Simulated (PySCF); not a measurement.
# C₄N₄Ni−: ligand-field states, part 2 of 3

PySCF 2.14.0. Atoms count from 0. The steps go on from the part before.

## Step 5: Ligand-field states: state-averaged CASSCF (angle to the S4 axis at 60°) in water

Job settings and geometry (Å):

```
{"job": {"kind": "lf", "basis": {"metal": "x2c-TZVPall", "ligand": "x2c-SVPall"}, "nevpt": true, "solvent": "water", "reuse": true}, "charge": -1, "metal": "Ni", "open_shell": "d7"}
Ni     0.000000     0.000000     0.000000
C      1.126765     1.126765     0.920000
N      1.840179     1.840179     1.502500
C     -1.126765    -1.126765     0.920000
N     -1.840179    -1.840179     1.502500
C     -1.126765     1.126765    -0.920000
N     -1.840179     1.840179    -1.502500
C      1.126765    -1.126765    -0.920000
N      1.840179    -1.840179    -1.502500
```

Level: state-averaged CASSCF of the metal d shell, SC-NEVPT2 on the averaged canonical orbitals, state-interaction spin-orbit coupling.

Log:

```text
basis functions 160, electrons 81, active (7e, 5o)
start from the orbitals of the previous structure
stage 1: DIIS on the effective Fock matrix, level shift 0.30
cycle   1  E = -1876.6647103123  dE = -1.877e+03  max|g| = 4.276e+00
cycle   2  E = -1886.6582672592  dE = -9.994e+00  max|g| = 8.755e-01
cycle   3  E = -1887.6260609719  dE = -9.678e-01  max|g| = 8.217e-01
cycle   4  E = -1887.8065017913  dE = -1.804e-01  max|g| = 2.668e-01
cycle   5  E = -1888.0312106939  dE = -2.247e-01  max|g| = 1.676e-01
cycle   6  E = -1888.0879056293  dE = -5.669e-02  max|g| = 1.362e-01
cycle   7  E = -1888.0799611435  dE =  7.944e-03  max|g| = 1.073e-01
cycle   8  E = -1888.0448113676  dE =  3.515e-02  max|g| = 1.477e-01
cycle   9  E = -1887.9526229858  dE =  9.219e-02  max|g| = 2.256e-01
cycle  10  E = -1887.5739117705  dE =  3.787e-01  max|g| = 4.694e-01
cycle  11  E = -1887.0780277533  dE =  4.959e-01  max|g| = 8.016e-01
cycle  12  E = -1886.7051458617  dE =  3.729e-01  max|g| = 9.927e-01
cycle  13  E = -1886.4407480471  dE =  2.644e-01  max|g| = 1.070e+00
cycle  14  E = -1886.3354828671  dE =  1.053e-01  max|g| = 1.106e+00
cycle  15  E = -1886.3124218525  dE =  2.306e-02  max|g| = 1.164e+00
stage 2: quasi-Newton rotations from the point of smallest gradient
cycle  17  E = -1888.1146881172  dE = -3.473e-02  max|g| = 3.987e-02
cycle  19  E = -1888.1229755642  dE = -8.287e-03  max|g| = 2.606e-02
cycle  20  E = -1888.1254825067  dE = -2.507e-03  max|g| = 2.739e-02
cycle  22  E = -1888.1263830340  dE = -9.005e-04  max|g| = 1.220e-02
cycle  23  E = -1888.1265803352  dE = -1.973e-04  max|g| = 6.248e-03
cycle  24  E = -1888.1266559785  dE = -7.564e-05  max|g| = 4.302e-03
cycle  25  E = -1888.1266855406  dE = -2.956e-05  max|g| = 4.999e-03
cycle  26  E = -1888.1266969815  dE = -1.144e-05  max|g| = 1.079e-03
cycle  27  E = -1888.1266980043  dE = -1.023e-06  max|g| = 2.322e-04
cycle  28  E = -1888.1266981686  dE = -1.643e-07  max|g| = 1.384e-04
cycle  29  E = -1888.1266981960  dE = -2.738e-08  max|g| = 5.861e-05
cycle  30  E = -1888.1266981992  dE = -3.175e-09  max|g| = 1.475e-05
cycle  31  E = -1888.1266981994  dE = -2.124e-10  max|g| = 2.873e-06
converged average energy = -1888.1266981994

 mult deg   label        CASSCF/cm-1   NEVPT2/cm-1
   4   1   4B1                 0.0           0.0
   2   2   2E              15214.7        9722.2
   4   2   4E               6501.1       15321.1
   2   1   2B1             18281.0       15941.1
   2   1   2A2             18602.8       16987.5
   2   1   2A1             19990.8       18856.6
   2   1   2A1             18298.2       21346.4
   4   1   4B2             11957.7       23733.2
   4   2   4E              14577.2       26047.2
   2   1   2B2             26000.0       26313.8
   4   1   4A2             12951.2       27972.6
   2   2   2E              25539.0       30739.0
   2   2   2E              26166.6       31891.7
   2   2   2E              28414.2       32870.9
   2   1   2B1             31359.9       37536.6
   4   1   4A2             28559.8       38263.1
   2   1   2A1             30234.5       39212.4
   4   2   4E              27547.8       39865.8
   2   2   2E              33906.8       40345.2
   2   1   2B2             31228.3       41634.3
   2   1   2A2             31664.4       42421.1
   2   1   2A2             34543.0       45352.6
   2   1   2B1             41910.8       45957.4
   2   1   2A2             36660.3       47528.2
   2   1   2B2             39170.5       51212.1
   2   2   2E              41973.6       51523.8
   2   2   2E              47591.6       54326.7
   2   1   2B2             49534.4       54465.1
   2   2   2E              40902.6       56174.3
   2   1   2A2             51103.4       58654.4
   2   1   2B1             49302.6       62174.1
   2   1   2A1             48890.8       64672.8
   2   2   2E              54300.6       64922.4
   2   1   2B1             70232.6       73978.4
   2   1   2B2             73033.8       74969.1
   2   1   2A1             73734.8       76229.0
   2   2   2E              79028.8       84104.7

spin-orbit levels / cm-1
      0.00  x2  4B1 1.00
      4.92  x2  4B1 1.00
   9506.19  x2  2E 0.99
   9879.98  x2  2E 0.99
  15048.18  x2  4E 0.94
  15168.91  x2  4E 0.74 2B1 0.25
  15310.53  x2  4E 0.97
  15444.63  x2  4E 0.99
  16216.04  x2  2B1 0.73 4E 0.26
  17069.26  x2  2A2 0.94 4E 0.05
  19004.40  x2  2A1 0.97
  21400.32  x2  2A1 0.97
  23679.10  x2  4B2 0.94 4E 0.05
  23698.24  x2  4B2 0.96
  25761.48  x2  4E 0.96
  25845.20  x2  4E 0.51 2B2 0.48
  26039.85  x2  4E 0.95
  26385.08  x2  4E 0.87 2B2 0.07 4B2 0.04
  26889.74  x2  4E 0.54 2B2 0.45
  27948.51  x2  4A2 0.92 2E 0.04
  28159.53  x2  4A2 0.93 4E 0.04
  30725.04  x2  2E 0.96
  31012.13  x2  2E 0.95 4A2 0.04
  31808.43  x2  2E 0.98
  32096.89  x2  2E 0.97
  32867.39  x2  2E 0.98
  32970.70  x2  2E 0.97
  37524.17  x2  2B1 0.92 4E 0.04
  38182.68  x2  4A2 0.91 2E 0.06
  38183.23  x2  4A2 0.90 4E 0.05 2A1 0.04
```

Wall time 12 s (1 thread of Arm Neoverse V2, shared host); peak memory 0.42 GiB.

Warnings kept with the result: strongly covalent, metal-shell active space is small for this complex.

Key values:

| quantity | value |
| --- | --- |
| spin-orbit constant ζ | 611 cm⁻¹ |

Powder susceptibility:

```
T (K)  χT (cm³ K/mol)  μ(eff)
    2           1.666    3.65
   20           2.028    4.03
  100           2.040    4.04
  300           2.057    4.06
```

## Step 6: Ligand-field states: state-averaged CASSCF (angle to the S4 axis at 65°) in water

Job settings and geometry (Å):

```
{"job": {"kind": "lf", "basis": {"metal": "x2c-TZVPall", "ligand": "x2c-SVPall"}, "nevpt": true, "solvent": "water", "reuse": true}, "charge": -1, "metal": "Ni", "open_shell": "d7"}
Ni     0.000000     0.000000     0.000000
C      1.179176     1.179176     0.777618
N      1.925773     1.925773     1.269968
C     -1.179176    -1.179176     0.777618
N     -1.925773    -1.925773     1.269968
C     -1.179176     1.179176    -0.777618
N     -1.925773     1.925773    -1.269968
C      1.179176    -1.179176    -0.777618
N      1.925773    -1.925773    -1.269968
```

With the program's defaults for keys left out, this is: state-averaged CASSCF of the metal d shell, SC-NEVPT2 on the averaged canonical orbitals, state-interaction spin-orbit coupling.

Log:

```text
basis functions 160, electrons 81, active (7e, 5o)
start from the orbitals of the previous structure
stage 1: DIIS on the effective Fock matrix, level shift 0.30
cycle   1  E = -1882.5807783742  dE = -1.883e+03  max|g| = 3.393e+00
cycle   2  E = -1887.5258718673  dE = -4.945e+00  max|g| = 8.376e-01
cycle   3  E = -1887.9643267732  dE = -4.385e-01  max|g| = 2.986e-01
cycle   4  E = -1887.7450653261  dE =  2.193e-01  max|g| = 3.002e-01
cycle   5  E = -1887.6978989098  dE =  4.717e-02  max|g| = 2.829e-01
cycle   6  E = -1887.8717246602  dE = -1.738e-01  max|g| = 1.755e-01
cycle   7  E = -1887.6767826457  dE =  1.949e-01  max|g| = 3.145e-01
cycle   8  E = -1887.5148964620  dE =  1.619e-01  max|g| = 4.338e-01
cycle   9  E = -1887.3816459542  dE =  1.333e-01  max|g| = 5.226e-01
cycle  10  E = -1887.2526284720  dE =  1.290e-01  max|g| = 6.842e-01
cycle  11  E = -1887.1285687643  dE =  1.241e-01  max|g| = 8.039e-01
cycle  12  E = -1887.0101651057  dE =  1.184e-01  max|g| = 8.818e-01
cycle  13  E = -1886.9008745274  dE =  1.093e-01  max|g| = 8.821e-01
cycle  14  E = -1886.8472439840  dE =  5.363e-02  max|g| = 8.859e-01
cycle  15  E = -1886.8376924769  dE =  9.552e-03  max|g| = 8.698e-01
stage 2: quasi-Newton rotations from the point of smallest gradient
cycle  17  E = -1888.0237050609  dE = -1.520e-01  max|g| = 2.052e-01
cycle  18  E = -1888.0593682225  dE = -3.566e-02  max|g| = 2.440e-01
cycle  21  E = -1888.1051407569  dE = -4.577e-02  max|g| = 4.496e-02
cycle  22  E = -1888.1151430591  dE = -1.000e-02  max|g| = 1.459e-02
cycle  23  E = -1888.1164303629  dE = -1.287e-03  max|g| = 7.670e-03
cycle  24  E = -1888.1166037964  dE = -1.734e-04  max|g| = 5.420e-03
cycle  25  E = -1888.1166574390  dE = -5.364e-05  max|g| = 9.249e-04
cycle  26  E = -1888.1166609403  dE = -3.501e-06  max|g| = 4.009e-04
cycle  27  E = -1888.1166614334  dE = -4.931e-07  max|g| = 1.967e-04
cycle  28  E = -1888.1166615859  dE = -1.525e-07  max|g| = 9.514e-05
cycle  29  E = -1888.1166616273  dE = -4.137e-08  max|g| = 3.968e-05
cycle  30  E = -1888.1166616351  dE = -7.816e-09  max|g| = 1.385e-05
cycle  31  E = -1888.1166616361  dE = -1.016e-09  max|g| = 5.436e-06
converged average energy = -1888.1166616361

 mult deg   label        CASSCF/cm-1   NEVPT2/cm-1
   2   2   2E                  0.0           0.0
   4   1   4B1            -10255.5         672.6
   2   1   2A1               842.3        9714.3
   4   2   4E              -5644.3       12764.3
   2   1   2B1              6248.9       14141.3
   2   1   2A2              8778.3       18250.6
   2   1   2A1             10202.4       19258.1
   4   2   4E               3767.0       23422.6
   4   1   4A2              -433.7       24078.6
   2   1   2B2             16420.3       28474.4
   2   1   2B1             19469.7       28626.8
   2   2   2E              13349.5       28990.3
   4   1   4B2              6003.2       29982.4
   2   2   2E              14778.0       31196.1
   2   2   2E              19917.9       35529.2
   2   2   2E              22864.2       37812.7
   2   1   2A2             17789.2       39168.2
   2   1   2B2             21615.7       42716.5
   4   1   4A2             21831.3       43152.0
   4   2   4E              18663.6       43355.0
   2   1   2A1             24578.1       46184.8
   2   1   2A2             25206.8       46237.4
   2   1   2A2             28204.6       49523.6
   2   1   2B2             28737.1       50274.9
   2   2   2E              32393.8       51347.8
   2   1   2B1             32539.5       51608.2
   2   2   2E              39054.3       59180.6
   2   2   2E              33752.9       59714.8
   2   1   2B2             42416.5       60046.4
   2   1   2A2             42274.4       60510.1
   2   1   2B1             41929.2       66978.0
   2   1   2A1             39993.7       67820.3
   2   2   2E              46361.2       68432.4
   2   1   2B2             60168.2       70941.3
   2   1   2B1             61469.1       76231.8
   2   1   2A1             67395.5       80422.8
   2   2   2E              71555.1       88002.0

spin-orbit levels / cm-1
      0.00  x2  2E 0.96 4B1 0.04
    367.61  x2  2E 0.75 4B1 0.24
   1015.05  x2  4B1 0.96 2E 0.04
   1190.10  x2  4B1 0.76 2E 0.24
  10072.68  x2  2A1 0.98
  12947.19  x2  4E 0.97
  13025.10  x2  4E 0.90 2B1 0.09
  13093.75  x2  4E 0.99
  13194.96  x2  4E 0.99
  14627.83  x2  2B1 0.90 4E 0.10
  18520.17  x2  2A2 0.97
  19684.44  x2  2A1 0.98
  23425.20  x2  4E 0.86 4A2 0.14
  23702.61  x2  4E 0.97
  23740.85  x2  4E 0.86 4A2 0.13
  24009.87  x2  4E 0.99
  24514.83  x2  4A2 0.85 4E 0.13
  24690.03  x2  4A2 0.84 4E 0.15
  28534.40  x2  2B1 0.48 2B2 0.40 2E 0.07
  29092.86  x2  2B2 0.58 2B1 0.28 2E 0.07
  29302.46  x2  2E 0.84 2B1 0.15
  29346.54  x2  2E 0.90 4B2 0.08
  30420.88  x2  4B2 0.90 2E 0.08
  30546.42  x2  4B2 0.89 2B1 0.08
  31601.04  x2  2E 0.98
  31626.33  x2  2E 0.98
  35762.88  x2  2E 0.99
  36047.01  x2  2E 0.99
  38042.23  x2  2E 0.98
  38126.86  x2  2E 0.96
```

It took 11 s on 1 thread of Arm Neoverse V2, shared host; peak memory 0.38 GiB.

Warnings kept with the result: strongly covalent, metal-shell active space is small for this complex.

In short:

```csv
quantity,value
spin-orbit constant ζ,613 cm⁻¹
```

Powder susceptibility:

```csv
T (K),χT (cm³ K/mol),μ(eff)
2,0.351,1.68
20,0.376,1.73
100,0.485,1.97
300,0.657,2.29
```

## Step 7: Ligand-field states: state-averaged CASSCF (angle to the S4 axis at 72°) in water

Job settings and geometry (Å):

```
{"job": {"kind": "lf", "basis": {"metal": "x2c-TZVPall", "ligand": "x2c-SVPall"}, "nevpt": true, "solvent": "water", "reuse": true}, "charge": -1, "metal": "Ni", "open_shell": "d7"}
Ni     0.000000     0.000000     0.000000
C      1.237397     1.237397     0.568591
N      2.020858     2.020858     0.928596
C     -1.237397    -1.237397     0.568591
N     -2.020858    -2.020858     0.928596
C     -1.237397     1.237397    -0.568591
N     -2.020858     2.020858    -0.928596
C      1.237397    -1.237397    -0.568591
N      2.020858    -2.020858    -0.928596
```

Method: state-averaged CASSCF of the metal d shell, SC-NEVPT2 on the averaged canonical orbitals, state-interaction spin-orbit coupling.

Log:

```text
basis functions 160, electrons 81, active (7e, 5o)
start from the orbitals of the previous structure
stage 1: DIIS on the effective Fock matrix, level shift 0.30
cycle   1  E = -1880.3158609343  dE = -1.880e+03  max|g| = 2.983e+00
cycle   2  E = -1886.9989435084  dE = -6.683e+00  max|g| = 8.970e-01
cycle   3  E = -1887.7676100362  dE = -7.687e-01  max|g| = 4.862e-01
cycle   4  E = -1887.5012623053  dE =  2.663e-01  max|g| = 4.225e-01
cycle   5  E = -1887.6480350607  dE = -1.468e-01  max|g| = 3.624e-01
cycle   6  E = -1887.7792187220  dE = -1.312e-01  max|g| = 2.750e-01
cycle   7  E = -1887.9917970930  dE = -2.126e-01  max|g| = 1.508e-01
cycle   8  E = -1888.0422370483  dE = -5.044e-02  max|g| = 1.407e-01
cycle   9  E = -1888.0515747236  dE = -9.338e-03  max|g| = 1.732e-01
cycle  10  E = -1888.0013135944  dE =  5.026e-02  max|g| = 1.562e-01
cycle  11  E = -1888.0089128560  dE = -7.599e-03  max|g| = 1.949e-01
cycle  12  E = -1888.0270932572  dE = -1.818e-02  max|g| = 2.147e-01
cycle  13  E = -1887.9845876745  dE =  4.251e-02  max|g| = 1.581e-01
cycle  14  E = -1887.8995147072  dE =  8.507e-02  max|g| = 1.512e-01
cycle  15  E = -1887.7567886837  dE =  1.427e-01  max|g| = 2.526e-01
stage 2: quasi-Newton rotations from the point of smallest gradient
cycle  17  E = -1888.0610450998  dE = -1.881e-02  max|g| = 1.868e-01
cycle  18  E = -1888.0889000990  dE = -2.785e-02  max|g| = 3.973e-02
cycle  19  E = -1888.0929263097  dE = -4.026e-03  max|g| = 3.267e-02
cycle  20  E = -1888.0940959164  dE = -1.170e-03  max|g| = 4.320e-03
cycle  21  E = -1888.0941613655  dE = -6.545e-05  max|g| = 2.713e-03
cycle  22  E = -1888.0941913182  dE = -2.995e-05  max|g| = 1.691e-03
cycle  23  E = -1888.0941991654  dE = -7.847e-06  max|g| = 6.159e-04
cycle  24  E = -1888.0941998133  dE = -6.479e-07  max|g| = 1.860e-04
cycle  25  E = -1888.0941998954  dE = -8.210e-08  max|g| = 1.018e-04
cycle  26  E = -1888.0941999159  dE = -2.055e-08  max|g| = 3.109e-05
cycle  27  E = -1888.0941999180  dE = -2.098e-09  max|g| = 7.488e-06
converged average energy = -1888.0941999180

 mult deg   label        CASSCF/cm-1   NEVPT2/cm-1
   2   2   2E                  0.0           0.0
   2   1   2A1             -1844.3        4968.0
   4   1   4B1             -2423.5       15616.8
   2   1   2B1              9228.9       18807.6
   4   2   4E               -444.6       22663.3
   4   1   4A2              2417.7       30038.0
   2   1   2B1             22370.4       32391.1
   4   2   4E              10241.7       33114.9
   2   1   2A1             18696.5       34839.5
   2   1   2A2             16571.3       35566.5
   2   2   2E              17686.1       37835.2
   2   2   2E              20696.8       41916.7
   2   1   2A2             20173.5       42246.4
   2   1   2B2             23026.3       46459.5
   2   1   2B2             26938.6       46569.4
   2   2   2E              27284.7       47733.7
   2   2   2E              30395.7       48768.6
   4   1   4B2             20870.9       52852.5
   2   1   2A2             29262.0       53070.0
   4   2   4E              29944.4       62403.4
   4   1   4A2             36705.6       66000.4
   2   1   2B2             41482.8       69616.4
   2   1   2A1             40512.4       70345.1
   2   1   2A2             43808.4       73271.4
   2   2   2E              44844.1       74356.4
   2   1   2B1             46777.7       77222.8
   2   2   2E              51795.6       78840.0
   2   1   2B2             54756.8       78871.8
   2   2   2E              46705.2       79465.5
   2   1   2A2             56272.7       82713.6
   2   1   2A1             50003.8       84564.4
   2   1   2B1             53943.3       85414.6
   2   1   2B2             67891.5       85508.3
   2   2   2E              58713.1       87544.8
   2   1   2B1             74886.2       96552.8
   2   1   2A1             82929.2      102741.8
   2   2   2E              84441.1      107745.4

spin-orbit levels / cm-1
      0.00  x2  2E 1.00
    538.99  x2  2E 0.97
   5448.02  x2  2A1 0.97
  15880.59  x2  4B1 0.99
  15926.55  x2  4B1 0.99
  19112.34  x2  2B1 0.99
  22849.43  x2  4E 0.98
  23006.61  x2  4E 0.99
  23072.64  x2  4E 0.98
  23139.52  x2  4E 0.98
  30384.99  x2  4A2 0.99
  30430.50  x2  4A2 0.97
  32631.87  x2  2B1 0.93 4E 0.06
  33113.30  x2  4E 0.92 2A2 0.07
  33445.86  x2  4E 0.98
  33560.66  x2  4E 0.99
  33711.80  x2  4E 0.94 2B1 0.06
  35157.82  x2  2A1 0.95
  36082.22  x2  2A2 0.89 4E 0.07
  38078.51  x2  2E 0.99
  38364.23  x2  2E 0.93
  42189.05  x2  2E 0.78 2A2 0.21
  42314.57  x2  2E 0.99
  42844.42  x2  2A2 0.76 2E 0.22
  46842.57  x2  2B2 0.99
  46875.27  x2  2B2 0.94 2E 0.04
  48109.65  x2  2E 0.99
  48127.80  x2  2E 0.98
  48884.97  x2  2E 0.98
  49436.55  x2  2E 0.95 2B2 0.04
```

Run time: 9.9 s. Hardware: 1 thread of Arm Neoverse V2, shared host; peak memory 0.38 GiB.

Warnings kept with the result: strongly covalent, metal-shell active space is small for this complex.

From this job:

```csv
quantity,value
spin-orbit constant ζ,620 cm⁻¹
```

Powder susceptibility:

```csv
T (K),χT (cm³ K/mol),μ(eff)
2,0.453,1.90
20,0.471,1.94
100,0.553,2.10
300,0.690,2.35
```

(Continued in part 3 of 3.)
